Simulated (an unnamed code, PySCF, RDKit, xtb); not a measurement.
# TaN3H5F: which of the isomers drawn lies lowest?, part 2 of 2

A sample of isomers of TaN3H5F is drawn. Aim: find which of them has the lowest free energy at 298.15 K, then its properties. The sample is small against all isomers, and the most stable one of this formula need not be in it. One structure proposed beforehand is put among the starts (marked given), to see whether the search confirms or beats it.

xtb, the unnamed code and PySCF; isolated molecules.

### Step 9. The final energy

Each finalist gets a single point at CCSD(T)/def2-SVP + MP2/def2-TZVPP - MP2/def2-SVP.

c715, CCSD(T)/def2-SVP:

input.yaml reads:

```yaml
basis:
  gaussian:
    orbitals: def2-SVP
crystal:
  periodic: [false, false, false]
  atoms:
    - {symbol: F, position_ang: [-0.290314, -0.765946, -2.203310]}
    - {symbol: "N", position_ang: [-1.577729, 1.312481, -0.287204]}
    - {symbol: N, position_ang: [-0.554557, -1.202583, 0.943225]}
    - {symbol: N, position_ang: [1.397676, 1.129313, -0.274631]}
    - {symbol: Ta, position_ang: [-0.292730, 0.120164, -0.510495]}
    - {symbol: H, position_ang: [-2.366334, 1.944916, -0.340775]}
    - {symbol: H, position_ang: [-1.263982, -1.168762, 1.668257]}
    - {symbol: H, position_ang: [0.079005, -1.978127, 1.126137]}
    - {symbol: H, position_ang: [1.484793, 2.114439, -0.046504]}
    - {symbol: H, position_ang: [2.320160, 0.698800, -0.271799]}
correlation:
  method: ccsd_t
  frozen_orbitals: {F: 1, "N": 1, Ta: 0, H: 0}
total_charge: 0
```

The run is started by

```console
$ dft run input.yaml --threads 2 --pin off --max-ram 5220MiB --events-out events.jsonl --progress --plain --runs-dir runs
```

The log of the run, cut to the lines that bear on the results:

```text
Warning: RAYON_NUM_THREADS=2 ignored (pool sized by the plan → 2); use --threads N
Functional definition: HF
  name "HF"
[...]
1132 factors; integrals over basis functions are off by at most 1.2e-3 eV
[...]
mean field -8762.94293536 eV, -322.0322131385 hartree, gradient 2.6e-6 eV, S^2 0.000000; 0 other end points of the search recorded, 0 dependent functions left out
4 core orbitals not correlated: weight in the atoms' cores, before any rotation towards them, 1.000 or more for the frozen orbitals, at most 0.000 for the correlated occupied ones
reference -8762.94293536 eV, -322.0322131385 hartree; 20, 20 occupied and 89, 89 virtual orbitals, 1132 factors
second order -27.37643127 eV of doubles, -0.00000000 eV of singles
cycle   1  -26.28527974 eV  change     1.1e0 eV  update   2.0e-1
[...]
cycle  10  -27.41683740 eV  change   -2.3e-5 eV  update   2.4e-5
perturbative correction -1.01455938 eV, -0.0372843697 hartree
Total energy: -8791.37433215 eV, -323.0770476989 hartree
```

It took 26 s on 2 threads of Arm Neoverse V1, shared host; peak memory 0.72 GiB.

### Step 10. c715 at MP2/def2-TZVPP

input.yaml reads:

```yaml
crystal:
  periodic: [false, false, false]
  atoms:
    - {symbol: F, position_ang: [-0.290314, -0.765946, -2.203310]}
    - {symbol: N, position_ang: [-1.577729, 1.312481, -0.287204]}
    - {symbol: "N", position_ang: [-0.554557, -1.202583, 0.943225]}
    - {symbol: N, position_ang: [1.397676, 1.129313, -0.274631]}
    - {symbol: Ta, position_ang: [-0.292730, 0.120164, -0.510495]}
    - {symbol: H, position_ang: [-2.366334, 1.944916, -0.340775]}
    - {symbol: H, position_ang: [-1.263982, -1.168762, 1.668257]}
    - {symbol: H, position_ang: [0.079005, -1.978127, 1.126137]}
    - {symbol: H, position_ang: [1.484793, 2.114439, -0.046504]}
    - {symbol: H, position_ang: [2.320160, 0.698800, -0.271799]}
basis:
  gaussian:
    orbitals: def2-TZVPP
correlation:
  method: mp2
  frozen_orbitals: {F: 1, "N": 1, Ta: 0, H: 0}
```

The run is started by

```console
$ dft run input.yaml --threads 2 --pin off --max-ram 5220MiB --events-out events.jsonl --progress --plain --runs-dir runs
```

The log of the run:

```text
Warning: RAYON_NUM_THREADS=2 ignored (pool sized by the plan → 2); use --threads N
[... 2 set-up lines as earlier in the session ...]
  exchange = exact_x
  correlation = 0
1536 factors; integrals over basis functions are off by at most 1.5e-3 eV
mean field evaluation 1: about -8762.6321 eV, gradient 7.3e1 eV
mean field evaluation 2: about -8762.7675 eV, gradient 7.3e1 eV
mean field evaluation 4: about -8772.3741 eV, gradient 1.0e1 eV
mean field evaluation 8: about -8772.6411 eV, gradient 8.5e-1 eV
mean field evaluation 16: about -8772.6432 eV, gradient 2.0e-6 eV
mean field -8772.64321349 eV, -322.3886917848 hartree, gradient 2.0e-6 eV, S^2 0.000000; 0 other end points of the search recorded, 0 dependent functions left out
4 core orbitals not correlated: weight in the atoms' cores, before any rotation towards them, 1.000 or more for the frozen orbitals, at most 0.000 for the correlated occupied ones
reference -8772.64321349 eV, -322.3886917848 hartree; 20, 20 occupied and 226, 226 virtual orbitals, 1536 factors
second order -35.68260967 eV of doubles, -0.00000000 eV of singles
Total energy: -8808.32582316 eV, -323.7000035035 hartree
```

Wall time 6.6 s (2 threads of Arm Neoverse V1, shared host); peak memory 0.59 GiB.

### Step 11. c715t at CCSD(T)/def2-SVP

input.yaml reads:

```yaml
crystal:
  periodic: [false, false, false]
  atoms:
    - {symbol: F, position_ang: [-0.008753, -0.390501, -2.566184]}
    - {symbol: N, position_ang: [-2.087228, 0.985818, -0.564585]}
    - {symbol: "N", position_ang: [-0.356380, -0.996535, 0.858268]}
    - {symbol: N, position_ang: [1.337904, 0.977056, -0.039760]}
    - {symbol: Ta, position_ang: [-0.316884, 0.152464, -0.761807]}
    - {symbol: H, position_ang: [-2.610817, 1.726591, -0.096439]}
    - {symbol: H, position_ang: [0.085882, -0.773665, 1.751725]}
    - {symbol: H, position_ang: [-0.798989, -1.911454, 0.918508]}
    - {symbol: H, position_ang: [1.657938, 1.920956, -0.243612]}
    - {symbol: H, position_ang: [2.033314, 0.513965, 0.546788]}
basis:
  gaussian: {orbitals: def2-SVP}
magnetization: {spin_polarized: true, initial_magnetization: 2}
correlation: {method: ccsd_t, frozen_orbitals: {F: 1, "N": 1, Ta: 0, H: 0}}
scf: {omitted_lower_state_checks: [cluster_reference]}
```

The run is started by

```console
$ dft run input.yaml --threads 2 --pin off --max-ram 5220MiB --events-out events.jsonl --progress --plain --runs-dir runs
```

The log of the run, cut to the lines that bear on the results:

```text
Warning: RAYON_NUM_THREADS=2 ignored (pool sized by the plan → 2); use --threads N
[... 2 set-up lines as earlier in the session ...]
[...]
1132 factors; integrals over basis functions are off by at most 1.3e-3 eV
[...]
mean field -8761.03561323 eV, -321.9621203430 hartree, gradient 2.1e-6 eV, S^2 2.012044; 5 other end points of the search recorded, 0 dependent functions left out
4 core orbitals not correlated: weight in the atoms' cores, before any rotation towards them, 1.000 or more for the frozen orbitals, at most 0.000 for the correlated occupied ones
reference -8761.03561323 eV, -321.9621203430 hartree; 21, 19 occupied and 88, 90 virtual orbitals, 1132 factors
second order -25.34096530 eV of doubles, -0.00000000 eV of singles
cycle   1  -25.16523045 eV  change    1.8e-1 eV  update   1.7e-1
[...]
cycle  19  -26.15914859 eV  change   -2.0e-5 eV  update   5.0e-5
perturbative correction -0.85590456 eV, -0.0314539125 hartree
Total energy: -8788.05066638 eV, -322.9549052346 hartree
Checks for a lower state left out: cluster_reference
```

It took 2.6 min on 2 threads of Arm Neoverse V1, shared host; peak memory 1.7 GiB.

### Step 12. The ranking

Energies in kcal/mol from c715; G adds the thermal terms to the CCSD(T)/def2-SVP + MP2/def2-TZVPP - MP2/def2-SVP energy. The columns left of the relaxed level are at the tight-binding geometries.

| label | SMILES | spin | r2SCAN-D4/def2-SVP | PBE0-D4/def2-SVP | HF/def2-SVP | MP2/def2-SVP | CCSD(T)/def2-SVP + MP2/def2-TZVPP - MP2/def2-SVP | G | share at equilibrium | T1 |
| --- | --- | --- | --- | --- | --- | --- | --- | --- | --- | --- |
| c715 | [NH]=[Ta]([NH2])([NH2])[F] | singlet | 0.0 | 0.0 | 0.0 | 0.0 | 0.0 | 0.0 | 100.0 % | 0.019 |
| c715t | [NH]=[Ta]([NH2])([NH2])[F] | triplet | 113.0 | 71.0 | 44.0 | 90.9 | 77.7 | 76.9 | < 0.1 % | 0.026 |
| c045t | [NH2][N]1[NH2][TaH]1[F] ‡ | triplet | 148.9 | 130.7 | 109.7 | 152.2 | 146.9 | 147.8 | < 0.1 % | 0.020 |

‡ marks the bonded skeleton alone, with all bonds drawn single: no Lewis structure was assigned that passes a check against the bond lengths.

Lowest found: c715, `[NH]=[Ta]([NH2])([NH2])[F]`, a singlet. Bond lengths: F1–Ta5 1.911 Å, N2–Ta5 1.767 Å, N3–Ta5 1.983 Å, N4–Ta5 1.983 Å, N2–H6 1.012 Å, N3–H7 1.015 Å, N3–H8 1.018 Å, N4–H9 1.015 Å, N4–H10 1.018 Å. Some angles: F1–Ta5–N2 115.2°, F1–Ta5–N3 109.9°, F1–Ta5–N4 109.9°, N2–Ta5–N3 105.2°, N2–Ta5–N4 105.2°, N3–Ta5–N4 111.4°, Ta5–N2–H6 168.9°, Ta5–N3–H7 126.4°, Ta5–N3–H8 123.9°, Ta5–N4–H9 126.4°.

```xyz
10

F    -0.2903   -0.7659   -2.2033
N    -1.5777    1.3125   -0.2872
N    -0.5546   -1.2026    0.9432
N     1.3977    1.1293   -0.2746
Ta   -0.2927    0.1202   -0.5105
H    -2.3663    1.9449   -0.3408
H    -1.2640   -1.1688    1.6683
H     0.0790   -1.9781    1.1261
H     1.4848    2.1144   -0.0465
H     2.3202    0.6988   -0.2718
```

### Step 13. Density, orbitals and dipole (PBE0/def2-TZVPD)

input.yaml reads:

```yaml
crystal:
  periodic: [false, false, false]
  atoms:
    - symbol: F
      position_ang: [-0.290314, -0.765946, -2.203310]
    - symbol: "N"
      position_ang: [-1.577729, 1.312481, -0.287204]
    - symbol: "N"
      position_ang: [-0.554557, -1.202583, 0.943225]
    - symbol: N
      position_ang: [1.397676, 1.129313, -0.274631]
    - symbol: Ta
      position_ang: [-0.292730, 0.120164, -0.510495]
    - symbol: H
      position_ang: [-2.366334, 1.944916, -0.340775]
    - symbol: H
      position_ang: [-1.263982, -1.168762, 1.668257]
    - symbol: H
      position_ang: [0.079005, -1.978127, 1.126137]
    - symbol: H
      position_ang: [1.484793, 2.114439, -0.046504]
    - symbol: H
      position_ang: [2.320160, 0.698800, -0.271799]
basis:
  gaussian: {orbitals: def2-TZVPD}
hamiltonian: {xc: {name: PBE0}}
output: {forces: true, orbitals: {seedname: orbitals}}
```

The run is started by

```console
$ dft run input.yaml --threads 2 --pin off --max-ram 5220MiB --events-out events.jsonl --progress --plain --runs-dir runs
```

The log of the run, cut to the lines that bear on the results:

```text
Warning: RAYON_NUM_THREADS=2 ignored (pool sized by the plan → 2); use --threads N
[... 2 set-up lines as earlier in the session ...]
[...]
1424 factors; their error is unknown
[...]
mean field -8820.19959255 eV, -324.1363564803 hartree, gradient 1.8e-5 eV, S^2 0.000000; 0 other end points of the search recorded, 0 dependent functions left out
[...]
reference -8820.19964754 eV, -324.1363585010 hartree; 24, 24 occupied and 215, 215 virtual orbitals, 1424 factors
Total energy: -8820.19964754 eV, -324.1363585010 hartree
Atom 0 at    -0.290314    -0.765946    -2.203310 Å, force     0.000706     0.060521     0.116905 eV/Å
Atom 1 at    -1.577729     1.312481    -0.287204 Å, force    -0.193235     0.137270    -0.048055 eV/Å
Atom 2 at    -0.554557    -1.202583     0.943225 Å, force    -0.009304    -0.267659     0.260207 eV/Å
Atom 3 at     1.397676     1.129313    -0.274631 Å, force     0.339716     0.149176     0.042577 eV/Å
Atom 4 at    -0.292730     0.120164    -0.510495 Å, force    -0.048874     0.029590    -0.020440 eV/Å
Atom 5 at    -2.366334     1.944916    -0.340775 Å, force     0.207439    -0.166300     0.014642 eV/Å
Atom 6 at    -1.263982    -1.168762     1.668257 Å, force     0.191873     0.010270    -0.234443 eV/Å
Atom 7 at     0.079005    -1.978127     1.126137 Å, force    -0.173853     0.217085    -0.052214 eV/Å
Atom 8 at     1.484793     2.114439    -0.046504 Å, force    -0.057035    -0.287192    -0.079172 eV/Å
Atom 9 at     2.320160     0.698800    -0.271799 Å, force    -0.257434     0.117239    -0.000006 eV/Å
Dipole moment:     0.300073    -0.017609     0.447200 e Å
```

Run time: 9.6 s. Hardware: 2 threads of Arm Neoverse V1, shared host; peak memory 0.68 GiB.

### Step 14. Electronic excitations (TD-CAM-B3LYP/def2-SVPD)

An in-house driver calls PySCF's response routines at TD-CAM-B3LYP/def2-SVPD; it has no typed input.

The log of the run:

```text
coarse grid: 41896 points
cycle   1  E = -323.5958316005  dE = -1.274e+01  |g| = 1.199e+00  |ddm| = 8.663e+00
cycle   2  E = -323.6007854505  dE = -4.954e-03  |g| = 1.236e+00  |ddm| = 3.111e+00
cycle   3  E = -323.9710587881  dE = -3.703e-01  |g| = 2.214e-01  |ddm| = 1.474e+00
cycle   4  E = -323.9776667213  dE = -6.608e-03  |g| = 1.419e-01  |ddm| = 3.496e-01
cycle   5  E = -323.9818130886  dE = -4.146e-03  |g| = 2.750e-02  |ddm| = 1.497e-01
cycle   6  E = -323.9819308623  dE = -1.178e-04  |g| = 1.165e-02  |ddm| = 2.828e-02
cycle   7  E = -323.9819619257  dE = -3.106e-05  |g| = 1.590e-03  |ddm| = 1.183e-02
cycle   8  E = -323.9819630442  dE = -1.118e-06  |g| = 1.259e-03  |ddm| = 3.587e-03
final grid: 87000 points
cycle   9  E = -323.9820404759  dE =  2.134e-08  |g| = 1.633e-03  |ddm| = 5.803e-03
cycle  10  E = -323.9820398222  dE =  6.537e-07  |g| = 2.419e-03  |ddm| = 3.418e-03
cycle  11  E = -323.9820410676  dE = -1.245e-06  |g| = 2.420e-04  |ddm| = 2.082e-03
cycle  12  E = -323.9820410807  dE = -1.311e-08  |g| = 4.714e-05  |ddm| = 2.434e-04
cycle  13  E = -323.9820410819  dE = -1.173e-09  |g| = 1.123e-05  |ddm| = 1.326e-04
cycle  14  E = -323.9820410820  dE = -4.786e-11  |g| = 4.824e-06  |ddm| = 2.316e-05
converged SCF energy = -323.9820410820

Static polarisability (au): isotropic 65.790, principal 57.023 69.029 71.318

Singlet excitations
state   eV       nm        f      main configurations
  1   5.6641    218.9   0.00056   H-1->L+1 0.84
  2   5.9197    209.4   0.01157   H->L+1 0.40, H-2->L+1 0.22, H-1->L+2 0.16
  3   6.0163    206.1   0.01856   H->L 0.51, H->L+2 0.28
  4   6.0836    203.8   0.00204   H-2->L+3 0.42, H-2->L 0.16, H-2->L+2 0.12
  5   6.1988    200.0   0.01764   H->L+1 0.48, H-2->L+1 0.28, H-1->L+3 0.09
  6   6.4626    191.8   0.01267   H->L+2 0.52, H->L 0.24
  7   6.4679    191.7   0.03024   H-1->L+3 0.51, H-1->L+2 0.20, H-2->L+1 0.09
  8   6.5383    189.6   0.00692   H-2->L+2 0.66, H-2->L+3 0.12

Triplet excitations (Tamm-Dancoff, eV): 5.0641 5.3475 5.4671
```

The roots found:

| excited state | energy (eV) | strength |
| --- | --- | --- |
| 1 | 5.664 | 0.0006 |
| 2 | 5.920 | 0.0116 |
| 3 | 6.016 | 0.0186 |
| 4 | 6.084 | 0.0020 |
| 5 | 6.199 | 0.0176 |
| 6 | 6.463 | 0.0127 |
| 7 | 6.468 | 0.0302 |
| 8 | 6.538 | 0.0069 |

### Step 15. The cation at the same geometry (PBE0/def2-TZVPD)

Edit input.yaml of step 13 so:

```diff
@@ -24,4 +24,9 @@
 basis:
-  gaussian: {orbitals: def2-TZVPD}
-hamiltonian: {xc: {name: PBE0}}
-output: {forces: true, orbitals: {seedname: orbitals}}
+  gaussian:
+    orbitals: def2-TZVPD
+total_charge: 1
+magnetization:
+  spin_polarized: true
+  initial_magnetization: 1
+hamiltonian:
+  xc: {name: PBE0}
```

The run is started by

```console
$ dft run input.yaml --threads 2 --pin off --max-ram 5220MiB --events-out events.jsonl --progress --plain --runs-dir runs
```

The log of the run, cut to the lines that bear on the results:

```text
Warning: RAYON_NUM_THREADS=2 ignored (pool sized by the plan → 2); use --threads N
[... 7 set-up lines as earlier in the session ...]
1424 factors; their error is unknown
mean field evaluation 1: about -8784.4084 eV, gradient 8.7e1 eV
mean field evaluation 2: about -8673.8285 eV, gradient 1.8e2 eV
mean field evaluation 4: about -8807.4693 eV, gradient 2.8e1 eV
mean field evaluation 8: about -8810.8072 eV, gradient 5.9e-1 eV
mean field evaluation 16: about -8810.8351 eV, gradient 5.4e-2 eV
mean field evaluation 32: about -8810.8352 eV, gradient 1.6e-4 eV
mean field evaluation 64: about -8810.4930 eV, gradient 1.3e0 eV
mean field -8810.83518707 eV, -323.7922209263 hartree, gradient 1.2e-5 eV, S^2 0.786159; 7 other end points of the search recorded, 0 dependent functions left out
reference -8810.83523382 eV, -323.7922226442 hartree; 24, 23 occupied and 215, 216 virtual orbitals, 1424 factors
Total energy: -8810.83523382 eV, -323.7922226442 hartree
```

Run time: 61 s. Hardware: 2 threads of Arm Neoverse V1, shared host; peak memory 1.1 GiB.

Difference from the parent: 9.36 eV.

### Step 16. The anion at the same geometry (PBE0/def2-TZVPD)

input.yaml reads:

```yaml
crystal:
  periodic: [false, false, false]
  atoms:
    - {symbol: F, position_ang: [-0.290314, -0.765946, -2.203310]}
    - {symbol: N, position_ang: [-1.577729, 1.312481, -0.287204]}
    - {symbol: "N", position_ang: [-0.554557, -1.202583, 0.943225]}
    - {symbol: "N", position_ang: [1.397676, 1.129313, -0.274631]}
    - {symbol: Ta, position_ang: [-0.292730, 0.120164, -0.510495]}
    - {symbol: H, position_ang: [-2.366334, 1.944916, -0.340775]}
    - {symbol: H, position_ang: [-1.263982, -1.168762, 1.668257]}
    - {symbol: H, position_ang: [0.079005, -1.978127, 1.126137]}
    - {symbol: H, position_ang: [1.484793, 2.114439, -0.046504]}
    - {symbol: H, position_ang: [2.320160, 0.698800, -0.271799]}
basis:
  gaussian: {orbitals: def2-TZVPD}
total_charge: -1
hamiltonian: {xc: {name: PBE0}}
magnetization: {spin_polarized: true, initial_magnetization: 1}
scf: {lower_state_search: off}
```

The run is started by

```console
$ dft run input.yaml --threads 2 --pin off --max-ram 5220MiB --events-out events.jsonl --progress --plain --runs-dir runs
```

The log of the run, cut to the lines that bear on the results:

```text
Warning: RAYON_NUM_THREADS=2 ignored (pool sized by the plan → 2); use --threads N
[... 2 set-up lines as earlier in the session ...]
[...]
1424 factors; their error is unknown
[...]
mean field -8819.45268706 eV, -324.1089082098 hartree, gradient 2.8e-6 eV, S^2 0.750287; 0 other end points of the search recorded, 0 dependent functions left out
reference -8819.45274026 eV, -324.1089101646 hartree; 25, 24 occupied and 214, 215 virtual orbitals, 1424 factors
Total energy: -8819.45274026 eV, -324.1089101646 hartree
Checks for a lower state left out: stability, starts, cluster_reference, orbital_swaps, neighbouring_geometries, increment
```

It took 12 s on 2 threads of Arm Neoverse V1, shared host; peak memory 0.74 GiB.

Parent less the species with the added electron: -0.75 eV. The extra electron isn't bound at this geometry, so the number measures the basis, not the molecule.

### Step 17. The triplet at the same geometry (PBE0/def2-TZVPD)

input.yaml reads:

```yaml
crystal:
  periodic: [false, false, false]
  atoms:
    - symbol: F
      position_ang: [-0.290314, -0.765946, -2.203310]
    - symbol: N
      position_ang: [-1.577729, 1.312481, -0.287204]
    - symbol: "N"
      position_ang: [-0.554557, -1.202583, 0.943225]
    - symbol: N
      position_ang: [1.397676, 1.129313, -0.274631]
    - symbol: Ta
      position_ang: [-0.292730, 0.120164, -0.510495]
    - symbol: H
      position_ang: [-2.366334, 1.944916, -0.340775]
    - symbol: H
      position_ang: [-1.263982, -1.168762, 1.668257]
    - symbol: H
      position_ang: [0.079005, -1.978127, 1.126137]
    - symbol: H
      position_ang: [1.484793, 2.114439, -0.046504]
    - symbol: H
      position_ang: [2.320160, 0.698800, -0.271799]
basis:
  gaussian: {orbitals: def2-TZVPD}
magnetization: {spin_polarized: true, initial_magnetization: 2}
hamiltonian: {xc: {name: PBE0}}
```

The run is started by

```console
$ dft run input.yaml --threads 2 --pin off --max-ram 5220MiB --events-out events.jsonl --progress --plain --runs-dir runs
```

The log of the run, cut to the lines that bear on the results:

```text
Warning: RAYON_NUM_THREADS=2 ignored (pool sized by the plan → 2); use --threads N
[... 7 set-up lines as earlier in the session ...]
1424 factors; their error is unknown
mean field evaluation 1: about -8796.7592 eV, gradient 6.9e1 eV
mean field evaluation 2: about -8725.0289 eV, gradient 1.3e2 eV
mean field evaluation 4: about -8811.4274 eV, gradient 2.9e1 eV
mean field evaluation 8: about -8815.1553 eV, gradient 1.9e0 eV
mean field evaluation 16: about -8815.2400 eV, gradient 4.5e-2 eV
mean field evaluation 32: about -8815.2400 eV, gradient 5.7e-4 eV
mean field evaluation 64: about -8815.0251 eV, gradient 1.3e0 eV
mean field -8815.24000846 eV, -323.9540951267 hartree, gradient 9.3e-6 eV, S^2 2.005641; 6 other end points of the search recorded, 0 dependent functions left out
reference -8815.24006963 eV, -323.9540973744 hartree; 25, 23 occupied and 214, 216 virtual orbitals, 1424 factors
Total energy: -8815.24006963 eV, -323.9540973744 hartree
```

Wall time 49 s (2 threads of Arm Neoverse V1, shared host); peak memory 1.1 GiB.

It lies 4.96 eV above the singlet.

### Step 18. Results

What follows sums up all 2 parts.

| quantity | value |
| --- | --- |
| lowest structure found | [NH]=[Ta]([NH2])([NH2])[F], singlet |
| next finalist | [NH]=[Ta]([NH2])([NH2])[F], triplet, 76.9 kcal/mol higher in G |
| share at equilibrium, among the finalists | 100.0 % |
| funnel | 8 starts, 3 minima at GFN2-xTB, 6 screening runs, 3 relaxed, 3 ranked |
| dipole moment (PBE0/def2-TZVPD) | 2.59 D |
| HOMO energy (PBE0/def2-TZVPD) | -7.49 eV |
| LUMO energy (PBE0/def2-TZVPD) | -0.31 eV |
| HOMO–LUMO gap (PBE0/def2-TZVPD) | 7.17 eV |
| lowest excitation (TD-CAM-B3LYP/def2-SVPD) | 5.66 eV (f = 0.001) |
| strongest of the states computed, same level | 6.47 eV (f = 0.030) |
| lowest triplet excitation, same level, Tamm-Dancoff | 5.06 eV |
| vertical ionisation energy | 9.36 eV |
| vertical electron affinity | -0.75 eV (unbound: the value depends on the basis) |
| vertical triplet less singlet | +4.96 eV |

What this shows: The lowest structure found is `[NH]=[Ta]([NH2])([NH2])[F]`. Among the finalists first place is clear (76.9 kcal/mol); structures outside the list aren't covered. r2SCAN-D4/def2-SVP, PBE0-D4/def2-SVP, HF/def2-SVP and MP2/def2-SVP already put its bonding pattern lowest among the structures in one piece. Spin-orbit coupling, which matters for elements this heavy, is left out. The structure proposed beforehand is the winner. Lowest found is not proven lowest: the search is finite, and each finalist counts with one conformer. Only 1 drawn pattern was tried, so whole families of isomers are missing, and the result ranks this sample alone.
